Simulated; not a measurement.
# FeMo3: a trial structure relaxed

Aim: relax FeMo3 from this start, ReO3 type (Pm-3m, No. 221), and see where it ends.

Program: an electronic-structure code. Level of theory: DFT PBE, scalar-relativistic, plane waves, PAW. These are calculated values, not measurements.

## 1. The starting structure

The structure is cubic, space group Pm-3m (No. 221). The conventional cell has a = 4.113 Å, b = 4.113 Å, c = 4.113 Å, α = 90.00°, β = 90.00°, γ = 90.00°. Around Fe (site symmetry m-3m) lie 6 Mo at 2.06 Å. Around Mo (site symmetry 4/mmm) lie 2 Fe at 2.06 Å.

Structure file:

```
CELL_PARAMETERS angstrom
4.11261 0.00000 0.00000
0.00000 4.11261 0.00000
0.00000 0.00000 4.11261
ATOMIC_POSITIONS crystal
Fe 0.00000 0.00000 0.00000
Mo 0.50000 0.00000 0.00000
Mo 0.00000 0.50000 0.00000
Mo 0.00000 0.00000 0.50000
```

## 2. Quick check of gap, pressure and forces

File input.yaml:

```yaml
crystal:
  lattice:
    - [4.1126128004, 0.0, 0.0]
    - [0.0, 4.1126128004, 0.0]
    - [0.0, 0.0, 4.1126128004]
  atoms:
    - { symbol: Fe, position: [0.0, 0.0, 0.0], spin: 4.0 }
    - { symbol: Mo, position: [0.5, 0.0, 0.0] }
    - { symbol: Mo, position: [0.0, 0.5, 0.0] }
    - { symbol: Mo, position: [0.0, 0.0, 0.5] }
basis:
  ecutwfc: 420
kpoints:
  mp_grid: { grid: [4, 4, 4] }
hamiltonian:
  xc: pbe
scf:
  occupations: { method: gaussian, width: 0.1 }
  lower_state_search: "off"
output:
  forces: true
  stress: true
  eigenvalues: true
  populations: true
magnetization:
  spin_polarized: true
```

The run is started by

```console
$ dft run input.yaml --threads 1 --pin off --max-ram 2560MiB --backend cpu --events-out ev --progress --plain --runs-dir out
```

What it wrote, cut to the lines that bear on the results:

```text
[...]
SCF converged after 21 iterations
Magnetization: -0.0000 μB (29.0000 up, 29.0000 down)
Absolute magnetization: 0.0000 μB (∫|ρ↑−ρ↓|, with the PAW one-centre terms)
Spin contamination: 0.0000 ħ² per cell (⟨S²⟩ above its minimum at these occupations)
Per-site moments (μB) at R_I (Å): [(1.1297007007610057e-6, 0.8482263900825001), (-3.486026855129203e-6, 0.8482263900825001), (-3.486026855374157e-6, 0.8482263900825001), (-3.4860268547274213e-6, 0.8482263900825001)]
Free energy (F): -19337.807274 eV
[...]
E sigma→0 (E₀):  -19337.791916 eV
Entropy (-TS):   -0.030715 eV (-7.679 meV/atom)
Fermi energy:    16.464994 eV
[...]
--- Forces (eV/Å), atoms counted from 1 ---
  atom   1  Fe    -0.00000000     0.00000000     0.00000000
  atom   2  Mo    -0.00000000    -0.00000000     0.00000000
  atom   3  Mo     0.00000000     0.00000000     0.00000000
  atom   4  Mo     0.00000000     0.00000000     0.00000000
[...]
--- Stress (GPa, compression-positive) ---
       52.118344       0.000000       0.000000
       -0.000000      52.118344       0.000000
        0.000000      -0.000000      52.118344
  P = ⅓ Tr σ = 52.1183 GPa (521.183 kbar)
--- Band table (eV; the first three rows and the last of 20) ---
[...]
--- Löwdin populations: 4 sites ---
  site symbol       q [e]    m [muB]
     0     Fe     15.8371     0.0000
     1     Mo     13.9717    -0.0000
     2     Mo     13.9717    -0.0000
     3     Mo     13.9717    -0.0000
  spilling = 0.004274 (of n_electrons = 58.000000)
```

Run time: 7.7 s. Hardware: 1 thread of Arm Neoverse V2, shared host; peak memory 0.34 GiB.

Per atom:

```csv
atom,Löwdin electrons
Fe1,15.84
Mo2,13.97
Mo3,13.97
Mo4,13.97
```

The Löwdin counts miss 0.25 of the 58 electrons, which the atomic orbitals do not span, so they are no charges.

Read-out: pressure 52.1 GPa, largest force 0.00 eV/Å, gap on this mesh none (metal). Stress or forces are large, so a loose relaxation on a coarse mesh comes first.

## 3. Rough relaxation on the coarse mesh

input.yaml, as its differences from that of step 2:

```diff
@@ -6,3 +6,3 @@
   atoms:
-    - { symbol: Fe, position: [0.0, 0.0, 0.0], spin: 4.0 }
+    - { symbol: Fe, position: [0.0, 0.0, 0.0] }
     - { symbol: Mo, position: [0.5, 0.0, 0.0] }
@@ -23,4 +23,6 @@
   eigenvalues: true
-  populations: true
-magnetization:
-  spin_polarized: true
+relax:
+  adjacent_minimum: "off"
+  f_tol: 0.04
+  max_steps: 70
+  cell: { stress_tol: 0.4 }
```

The run is started by

```console
$ dft run input.yaml --threads 1 --pin off --max-ram 2560MiB --backend cpu --events-out ev --progress --plain --runs-dir out
```

What it wrote:

```text
Warning: RAYON_NUM_THREADS=1 ignored (pool sized by the plan → 1); use --threads N
Engine: dft, aarch64-unknown-linux-gnu
Pseudopotentials: kind: paw
Pseudopotential: Fe, paw, valence charge 16, recommended cutoff 420 eV (normal), Fe.paw
Pseudopotential: Mo, paw, valence charge 14, recommended cutoff 420 eV (normal), Mo.paw
Functional definition: PBE
  parameter kappa = 0.804
  parameter beta = 0.06672455060314922
  exchange = pbe_x(kappa = kappa, mu = beta*pi^2/3)
  correlation = pbe_c(beta = beta)
Crystal: 4 atoms, lattice volume = 69.559 Å³
Basis set: ecut = 420 eV, 1357 PW (Γ), exchange–correlation on 60×60×60 points (8 copies of the dense FFT grid, shifted against one another)
Bands: 35, of which v1, the nominal top of the filled ones, is band 29 counted from 1 (28 counted from 0)
Symmetry: 48 space group operations
Space group: Pm-3m (ITA 221), of the structure as read, at distance tolerance 4.1e-5 Å
k-points: 10 of 64
Non-local potential: Fe, projectors of the file, l = 0: 3, l = 1: 2, l = 2: 3, l = 3: 1
Non-local potential: Mo, projectors of the file, l = 0: 3, l = 1: 2, l = 2: 2, l = 3: 1
PAW form: soft (Blöchl's): semilocal exchange-correlation on the pseudo side does not see the compensation charge
PAW one-centre angular grid: Fe, 590 points (default); XC on 64 Gauss nodes
PAW one-centre angular grid: Mo, 590 points (default); XC on 64 Gauss nodes
Initial density: superposition of atomic densities (neutral atoms: chi_scale 0, normalization atom), corrected by the library's trained network
Initial wavefunctions: pseudopotential atomic-orbital guess
Functional: x = pbe(κ = 0.804, μ = 0.2195149727645171), c = pbe(β = 0.06672455060314922)
SCF iter   1: F=—  HF=-19337.963272 eV  |F-HF|=—  |Δ(HF+E_count)|=         —  Δρ=4.80e-2  dr2=1.81e0  ethr=1.77e-3  ⟨swp⟩=5.5  Hψ=1265  notcnv=0
preconditioner: auto → LDOS  [metal: Δε(μ)=0.051 eV  Ē_g=4.441 eV  σ=0.100 eV  W_gap=0.27  n_scr=26 (ndim 8)  ℏωp=22.7 eV  f_vac=0.028  D(μ)=5.99/eV (n_scr^D=80)  β→1.0]
SCF iter   2: F=—  HF=-19337.932199 eV  |F-HF|=—  |Δ(HF+E_count)|=   3.11e-2  Δρ=5.21e-2  dr2=1.47e0  ethr=1.77e-3  ⟨swp⟩=2.3  Hψ=606  notcnv=0  defer=8
SCF iter   3: F=—  HF=-19337.805835 eV  |F-HF|=—  |Δ(HF+E_count)|=   1.26e-1  Δρ=6.38e-3  dr2=1.48e-2  ethr=1.77e-3  ⟨swp⟩=2.0  Hψ=527  notcnv=0  defer=8
SCF iter   4: F=—  HF=-19337.807211 eV  |F-HF|=—  |Δ(HF+E_count)|=   1.38e-3  Δρ=2.04e-3  dr2=2.26e-3  ethr=2.55e-5  ⟨swp⟩=2.1  Hψ=514  notcnv=0  defer=5
SCF iter   5: F=—  HF=-19337.807285 eV  |F-HF|=—  |Δ(HF+E_count)|=   7.31e-5  Δρ=3.01e-4  dr2=2.46e-5  ethr=3.89e-6  ⟨swp⟩=2.0  Hψ=416  notcnv=0  defer=5
SCF iter   6: F=—  HF=-19337.807271 eV  |F-HF|=—  |Δ(HF+E_count)|=   1.35e-5  Δρ=9.21e-5  dr2=2.91e-6  ethr=4.24e-8  ⟨swp⟩=2.2  Hψ=616  notcnv=0  defer=5
SCF iter   7: F=-19337.807274 eV  HF=-19337.807274 eV  |F-HF|=7.75e-9  |Δ(HF+E_count)|=   2.79e-6  Δρ=1.33e-5  dr2=9.44e-8  ethr=1.72e-10  ⟨swp⟩=6.5  Hψ=1661  notcnv=0
SCF 1 converged in 7 iterations: F = -19337.807274 eV  dr2 = 9.44e-8
relax step   1: F+E_penalty+E_count = -19337.80727377 eV  Δ(F+E_penalty+E_count) = +0.000e0 eV  max|allowed force component| = 2.314e-29 eV/Å  Δτ_max = 0.0000 Å  P = +52.118 GPa  Ω = 69.559 Å³  (7 SCF iters, dr2 threshold 1.00e-7 eV, accepted)
Crystal: 4 atoms, lattice volume = 80.236 Å³
Basis set: ecut = 420 eV, 1551 PW (Γ), exchange–correlation on 60×60×60 points (8 copies of the dense FFT grid, shifted against one another)
Initial density: handed on by an earlier stage of this run
Initial wavefunctions: those handed on with the density
SCF iter   1: F=—  HF=-19340.331206 eV  |F-HF|=—  |Δ(HF+E_count)|=         —  Δρ=6.91e-2  dr2=4.64e0  ethr=3.10e-3  ⟨swp⟩=9.1  Hψ=1576  notcnv=0
preconditioner: auto → LDOS  [metal: Δε(μ)=0.014 eV  Ē_g=3.789 eV  σ=0.100 eV  W_gap=0.08  n_scr=26 (ndim 8)  ℏωp=21.1 eV  f_vac=0.045  D(μ)=8.23/eV (n_scr^D=92)  β→1.0]
SCF iter   2: F=—  HF=-19340.208723 eV  |F-HF|=—  |Δ(HF+E_count)|=   1.22e-1  Δρ=6.63e-2  dr2=2.60e0  ethr=3.10e-3  ⟨swp⟩=3.0  Hψ=708  notcnv=0  defer=4
SCF iter   3: F=—  HF=-19340.000235 eV  |F-HF|=—  |Δ(HF+E_count)|=   2.08e-1  Δρ=1.55e-2  dr2=1.20e-1  ethr=3.10e-3  ⟨swp⟩=2.1  Hψ=545  notcnv=0  defer=4
SCF iter   4: F=—  HF=-19339.996683 eV  |F-HF|=—  |Δ(HF+E_count)|=   3.55e-3  Δρ=2.98e-3  dr2=5.85e-3  ethr=2.06e-4  ⟨swp⟩=2.0  Hψ=519  notcnv=0  defer=4
SCF iter   5: F=—  HF=-19339.996974 eV  |F-HF|=—  |Δ(HF+E_count)|=   2.91e-4  Δρ=1.04e-3  dr2=9.63e-4  ethr=1.01e-5  ⟨swp⟩=2.0  Hψ=412  notcnv=0  defer=4
SCF iter   6: F=—  HF=-19339.996928 eV  |F-HF|=—  |Δ(HF+E_count)|=   4.60e-5  Δρ=2.43e-4  dr2=5.16e-5  ethr=1.66e-6  ⟨swp⟩=1.8  Hψ=381  notcnv=0  defer=4
SCF iter   7: F=—  HF=-19339.996954 eV  |F-HF|=—  |Δ(HF+E_count)|=   2.60e-5  Δρ=1.65e-4  dr2=2.18e-5  ethr=8.90e-8  ⟨swp⟩=2.0  Hψ=452  notcnv=0  defer=4
SCF iter   8: F=—  HF=-19339.996953 eV  |F-HF|=—  |Δ(HF+E_count)|=   1.12e-6  Δρ=5.99e-5  dr2=2.98e-6  ethr=3.75e-8  ⟨swp⟩=1.0  Hψ=342  notcnv=0  defer=4
SCF iter   9: F=-19339.996953 eV  HF=-19339.996953 eV  |F-HF|=5.53e-8  |Δ(HF+E_count)|=   1.85e-7  Δρ=7.78e-6  dr2=4.86e-8  ethr=6.90e-10  ⟨swp⟩=7.2  Hψ=1545  notcnv=0
SCF 2 converged in 9 iterations: F = -19339.996953 eV  dr2 = 4.86e-8
relax step   2: F+E_penalty+E_count = -19339.99695250 eV  Δ(F+E_penalty+E_count) = -2.190e0 eV  max|allowed force component| = 6.886e-30 eV/Å  Δτ_max = 0.0000 Å  P = +16.251 GPa  Ω = 80.236 Å³  energy of the carried Pulay correction = -6.039e-3 eV  (9 SCF iters, dr2 threshold 4.00e-7 eV, accepted)
Crystal: 4 atoms, lattice volume = 86.219 Å³
Basis set: ecut = 420 eV, 1743 PW (Γ), exchange–correlation on 60×60×60 points (8 copies of the dense FFT grid, shifted against one another)
iter 1 solved again at ethr=2.29e-3 eV; its pass at ethr=3.10e-3 eV (dr2=1.33e0 eV) is discarded
SCF iter   1: F=—  HF=-19340.437235 eV  |F-HF|=—  |Δ(HF+E_count)|=         —  Δρ=3.37e-2  dr2=1.29e0  ethr=2.29e-3  ⟨swp⟩=1.0  Hψ=1635  notcnv=0
preconditioner: auto → LDOS  [metal: Δε(μ)=0.006 eV  Ē_g=3.495 eV  σ=0.100 eV  W_gap=0.03  n_scr=26 (ndim 8)  ℏωp=20.4 eV  f_vac=0.050  D(μ)=8.46/eV (n_scr^D=92)  β→1.0]
SCF iter   2: F=—  HF=-19340.403509 eV  |F-HF|=—  |Δ(HF+E_count)|=   3.37e-2  Δρ=3.65e-2  dr2=9.54e-1  ethr=2.23e-3  ⟨swp⟩=2.6  Hψ=519  notcnv=0
SCF iter   3: F=—  HF=-19340.348920 eV  |F-HF|=—  |Δ(HF+E_count)|=   5.46e-2  Δρ=1.04e-2  dr2=7.44e-2  ethr=1.65e-3  ⟨swp⟩=1.9  Hψ=480  notcnv=0  defer=4
SCF iter   4: F=—  HF=-19340.347199 eV  |F-HF|=—  |Δ(HF+E_count)|=   1.72e-3  Δρ=2.94e-3  dr2=5.95e-3  ethr=1.28e-4  ⟨swp⟩=1.7  Hψ=353  notcnv=0  defer=4
SCF iter   5: F=—  HF=-19340.347029 eV  |F-HF|=—  |Δ(HF+E_count)|=   1.70e-4  Δρ=1.04e-3  dr2=9.48e-4  ethr=1.03e-5  ⟨swp⟩=2.0  Hψ=436  notcnv=0  defer=4
SCF iter   6: F=—  HF=-19340.346992 eV  |F-HF|=—  |Δ(HF+E_count)|=   3.71e-5  Δρ=2.60e-4  dr2=5.55e-5  ethr=1.63e-6  ⟨swp⟩=1.8  Hψ=362  notcnv=0  defer=4
SCF iter   7: F=—  HF=-19340.347060 eV  |F-HF|=—  |Δ(HF+E_count)|=   6.76e-5  Δρ=6.77e-5  dr2=4.62e-6  ethr=9.57e-8  ⟨swp⟩=2.0  Hψ=421  notcnv=0  defer=4
SCF iter   8: F=-19340.347059 eV  HF=-19340.347059 eV  |F-HF|=2.79e-7  |Δ(HF+E_count)|=   1.50e-7  Δρ=1.83e-5  dr2=3.51e-7  ethr=6.90e-10  ⟨swp⟩=6.0  Hψ=1494  notcnv=0
SCF 3 converged in 8 iterations: F = -19340.347059 eV  dr2 = 3.51e-7
relax step   3: F+E_penalty+E_count = -19340.34705915 eV  Δ(F+E_penalty+E_count) = -3.501e-1 eV  max|allowed force component| = 2.317e-30 eV/Å  Δτ_max = 0.0000 Å  P = +3.505 GPa  Ω = 86.219 Å³  energy of the carried Pulay correction = -9.064e-3 eV  (8 SCF iters, dr2 threshold 4.00e-7 eV, accepted)
[... 10 lines left out ...]
relax step   4: F+E_penalty+E_count = -19340.36842282 eV  Δ(F+E_penalty+E_count) = -2.136e-2 eV  max|allowed force component| = 2.399e-30 eV/Å  Δτ_max = 0.0000 Å  P = +0.470 GPa  Ω = 88.023 Å³  energy of the carried Pulay correction = -9.932e-3 eV  (6 SCF iters, dr2 threshold 4.00e-7 eV, accepted)
[... 9 lines left out ...]
relax step   5: F+E_penalty+E_count = -19340.36870280 eV  Δ(F+E_penalty+E_count) = -2.800e-4 eV  max|allowed force component| = 2.531e-29 eV/Å  Δτ_max = 0.0000 Å  P = -0.014 GPa  Ω = 88.319 Å³  energy of the carried Pulay correction = -1.007e-2 eV  (5 SCF iters, dr2 threshold 4.00e-7 eV, accepted)
[... 13 lines left out ...]
relax step   6: F+E_penalty+E_count = -19340.40750674 eV  Δ(F+E_penalty+E_count) = -3.880e-2 eV  max|allowed force component| = 2.662e-29 eV/Å  Δτ_max = 0.0000 Å  P = +0.764 GPa  Ω = 88.319 Å³  stress off target by 7.64e-1 GPa  SCF on the basis re-selected at this cell (its energy is not comparable with the rows above)  (9 SCF iters)
[... 11 lines left out ...]
relax step   7: F+E_penalty+E_count = -19340.40855517 eV  Δ(F+E_penalty+E_count) = -1.048e-3 eV  max|allowed force component| = 2.087e-30 eV/Å  Δτ_max = 0.0000 Å  P = +0.056 GPa  Ω = 88.789 Å³  energy of the carried Pulay correction = -1.511e-4 eV  (6 SCF iters, dr2 threshold 4.00e-7 eV, accepted)
iter 1 solved again at ethr=8.11e-8 eV; its pass at ethr=3.10e-3 eV (dr2=4.71e-5 eV) is discarded
SCF iter   1: F=—  HF=-19340.406988 eV  |F-HF|=—  |Δ(HF+E_count)|=         —  Δρ=3.14e-4  dr2=2.45e-6  ethr=8.11e-8  ⟨swp⟩=4.0  Hψ=2305  notcnv=0
preconditioner: auto → LDOS  [metal: Δε(μ)=0.031 eV  Ē_g=3.421 eV  σ=0.100 eV  W_gap=0.17  n_scr=26 (ndim 8)  ℏωp=20.1 eV  f_vac=0.053  D(μ)=9.49/eV (n_scr^D=122)  β→1.0]
SCF iter   2: F=—  HF=-19340.408631 eV  |F-HF|=—  |Δ(HF+E_count)|=   1.64e-3  Δρ=2.51e-5  dr2=8.42e-7  ethr=4.22e-9  ⟨swp⟩=3.0  Hψ=544  notcnv=0
SCF iter   3: F=—  HF=-19340.408631 eV  |F-HF|=—  |Δ(HF+E_count)|=   4.84e-8  Δρ=6.97e-6  dr2=7.65e-8  ethr=1.45e-9  ⟨swp⟩=2.0  Hψ=443  notcnv=0
SCF iter   4: F=—  HF=-19340.408632 eV  |F-HF|=—  |Δ(HF+E_count)|=   1.95e-7  Δρ=1.42e-5  dr2=1.60e-7  ethr=1.32e-10  ⟨swp⟩=2.0  Hψ=614  notcnv=0
SCF iter   5: F=—  HF=-19340.408632 eV  |F-HF|=—  |Δ(HF+E_count)|=   4.03e-9  Δρ=6.42e-6  dr2=2.85e-8  ethr=1.32e-10  ⟨swp⟩=2.0  Hψ=586  notcnv=0
SCF iter   6: F=—  HF=-19340.408632 eV  |F-HF|=—  |Δ(HF+E_count)|=   2.97e-9  Δρ=2.66e-6  dr2=5.49e-9  ethr=4.91e-11  ⟨swp⟩=1.7  Hψ=372  notcnv=0
SCF iter   7: F=-19340.408632 eV  HF=-19340.408632 eV  |F-HF|=3.93e-10  |Δ(HF+E_count)|=  1.24e-10  Δρ=7.13e-7  dr2=4.00e-10  ethr=4.41e-12  ⟨swp⟩=4.0  Hψ=1092  notcnv=0
SCF 8 converged in 7 iterations: F = -19340.408632 eV  dr2 = 4.00e-10
relax step   8: F+E_penalty+E_count = -19340.40863161 eV  Δ(F+E_penalty+E_count) = -7.644e-5 eV  max|allowed force component| = 3.944e-30 eV/Å  Δτ_max = 0.0000 Å  P = +0.055 GPa  Ω = 88.789 Å³  stress off target by 5.49e-2 GPa  SCF on the basis re-selected at this cell (its energy is not comparable with the rows above)  (7 SCF iters)
basis re-selected at this cell: Δ(F+E_penalty+E_count) = -7.644e-5 eV, ΔP = -0.002 GPa vs the last step (what re-selecting the basis moved, of the pressure what is left beyond the Pulay correction that the steps carried, after the strain that the cell walked since its last selection, with what the two solves' SCF thresholds leave and, on support functions, any second-order correction that the steps lacked; it is no measure of the basis error at this ecutwfc). This SCF's stress stands 5.49e-2 GPa from its target on what of the cell is left free (relax.cell.stress_tol is 4.00e-1 GPa) and its largest allowed force component is 3.94e-30 eV/Å (relax.f_tol is 4.00e-2 eV/Å): within both
SCF converged after 7 iterations
Free energy (F): -19340.408632 eV
Harris-Foulkes:  -19340.408632 eV  (|F-HF|=3.93e-10)
Internal energy: -19340.361173 eV  (E = F + TS)
E sigma→0 (E₀):  -19340.384902 eV
Entropy (-TS):   -0.047458 eV (-11.865 meV/atom)
Fermi energy:    12.006538 eV
--- Per-component energies (eV) ---
  E_band       = -865.403022
  E_kinetic    = 1675.733860
  E_local      = -8077.157638  (includes V_loc(G=0)·N_el)
  E_nonlocal   = 645.852117
  E_hartree    = 3226.438945
  E_xc         = -662.616324
  E_vxc        = -831.034172  (∫ρ·V_xc dr)
  E_paw        = -10970.260361  (= ΣΔE_a)
  E_vpaw       = -731.675027  (= ΣTr[D̂ρ^β])
  E_aug_tail   = 0.000978  (compensation charges beyond the density's cutoff)
  E_ewald      = -5178.352749
  E_smearing   = -0.047458  (= −TS)
  E_closure    = -0.000000  (closes the sum)
  Σ components = -19340.408632   (vs F -19340.408632, Δ=0.00e0)
--- Forces (eV/Å), atoms counted from 1 ---
  atom   1  Fe    -0.00000000     0.00000000     0.00000000
  atom   2  Mo    -0.00000000    -0.00000000    -0.00000000
  atom   3  Mo     0.00000000     0.00000000    -0.00000000
  atom   4  Mo    -0.00000000    -0.00000000     0.00000000
  max |Σ_I F_I| component: 5.26e-30 eV/Å
--- Stress (GPa, compression-positive) ---
        0.054891      -0.000000      -0.000000
       -0.000000       0.054891      -0.000000
       -0.000000      -0.000000       0.054891
  P = ⅓ Tr σ = 0.0549 GPa (0.549 kbar)
--- Band table (eV; the first three rows and the last of 10) ---
  k-point 0: bands = ["-75.7276", "-49.0924", "-49.0372", "-49.0372", "-41.8808", "-41.8808", "-41.8808", "-23.2827", "-23.2827", "-23.2827", "-23.0720", "-23.0720", "-23.0720", "-22.9936", "-22.9936", "-22.9936", "5.9016", "7.0552", "7.0552", "7.0552", "7.6325", "7.6325", "8.8021", "10.0207", "10.0207", "12.3530", "12.3530", "12.3530", "13.5371", "13.5371", "13.5371", "14.1928", "14.3551", "14.3551", "14.3551"]
  k-point 1: bands = ["-75.7275", "-49.0881", "-49.0501", "-49.0372", "-41.8807", "-41.8807", "-41.8587", "-23.2773", "-23.2615", "-23.2615", "-23.0808", "-23.0808", "-23.0737", "-23.0545", "-23.0083", "-23.0083", "6.3533", "7.1026", "7.4668", "7.4668", "7.6531", "8.1481", "9.2336", "10.0415", "10.4579", "12.0009", "12.0009", "12.2411", "12.2527", "12.2527", "12.9127", "13.4903", "13.6544", "13.7088", "13.7088"]
  k-point 2: bands = ["-75.7273", "-49.0740", "-49.0729", "-49.0371", "-41.8807", "-41.8807", "-41.8365", "-23.2664", "-23.2341", "-23.2341", "-23.1207", "-23.0978", "-23.0978", "-23.0753", "-23.0209", "-23.0209", "6.7321", "7.1518", "7.6720", "8.0810", "8.0810", "9.4849", "9.6568", "10.3079", "10.7552", "10.7552", "11.1356", "11.1710", "12.1087", "12.1087", "12.1228", "12.6489", "12.8126", "13.4527", "13.6616"]
  k-point 9: bands = ["-75.7267", "-49.0727", "-49.0727", "-49.0727", "-41.8363", "-41.8363", "-41.8363", "-23.5111", "-23.2299", "-23.2299", "-23.2299", "-23.1404", "-23.1404", "-22.9692", "-22.9692", "-22.9692", "8.4580", "8.4580", "8.4580", "9.4639", "9.4639", "9.4639", "9.6426", "10.2020", "10.2020", "11.0475", "11.0475", "11.0475", "11.8450", "11.9812", "11.9812", "11.9812", "13.0911", "13.0911", "14.0657"]
--- Relaxed structure (6 steps of the walk, 6 accepted, 2 SCFs on fresh bases) ---
  F+E_penalty+E_count = -19340.40863161 eV   max|allowed force component| = 3.944e-30 eV/Å   (the final SCF, on the basis selected at the relaxed cell)
  cell:  # Å, volume = 88.7893 Å³
    - [4.461218791962433, 1.0961751266804017e-32, 2.407412430484045e-34]
    - [7.366682037281177e-33, 4.461218791962433, 1.2839532962581572e-34]
    - [-1.300002712461384e-33, 1.2839532962581572e-34, 4.461218791962433]
  atoms:
    - { symbol: Fe, position: [-1.1128184345473242e-36, -7.622044075389403e-38, -1.8292905777126842e-37] }
    - { symbol: Mo, position: [0.5, -3.811022036509304e-37, 6.097635257459854e-38] }
    - { symbol: Mo, position: [4.5732264467772923e-38, 0.5, -6.097635258291886e-38] }
    - { symbol: Mo, position: [3.5061402740224457e-37, 1.67684969605282e-37, 0.5] }
```

Run time: 14 s. Hardware: 1 thread of Arm Neoverse V2, shared host; peak memory 0.35 GiB.

The steps of the relaxation:

```csv
step,energy from step 1 (eV/cell),largest force component (eV/Å),pressure (GPa),volume (Å³)
1,0.0000,0.0000,52.12,69.56
2,-2.1897,0.0000,16.25,80.24
3,-2.5398,0.0000,3.50,86.22
4,-2.5611,0.0000,0.47,88.02
5,-2.5614,0.0000,-0.01,88.32
6,-2.6002,0.0000,0.76,88.32
7,-2.6013,0.0000,0.06,88.79
8,-2.6014,0.0000,0.05,88.79
```

Step 1 is the start. Steps 6, 8 each repeat the geometry before them on a plane-wave basis chosen anew, so the energy can jump there without any move.

|  | before | after | change |
| --- | --- | --- | --- |
| a (Å) | 4.113 | 4.461 | +8.5 % |
| b (Å) | 4.113 | 4.461 | +8.5 % |
| c (Å) | 4.113 | 4.461 | +8.5 % |
| volume (Å³/atom) | 17.39 | 22.20 | +27.6 % |
| shortest distance (Å) | 2.056 | 2.231 | +8.5 % |
| space group (0.01 Å) | Pm-3m | Pm-3m | same |

Forces and stress were held to the start's 48 operations: a distortion of lower symmetry was not tested.

(Part 1 of 2 ends here.)
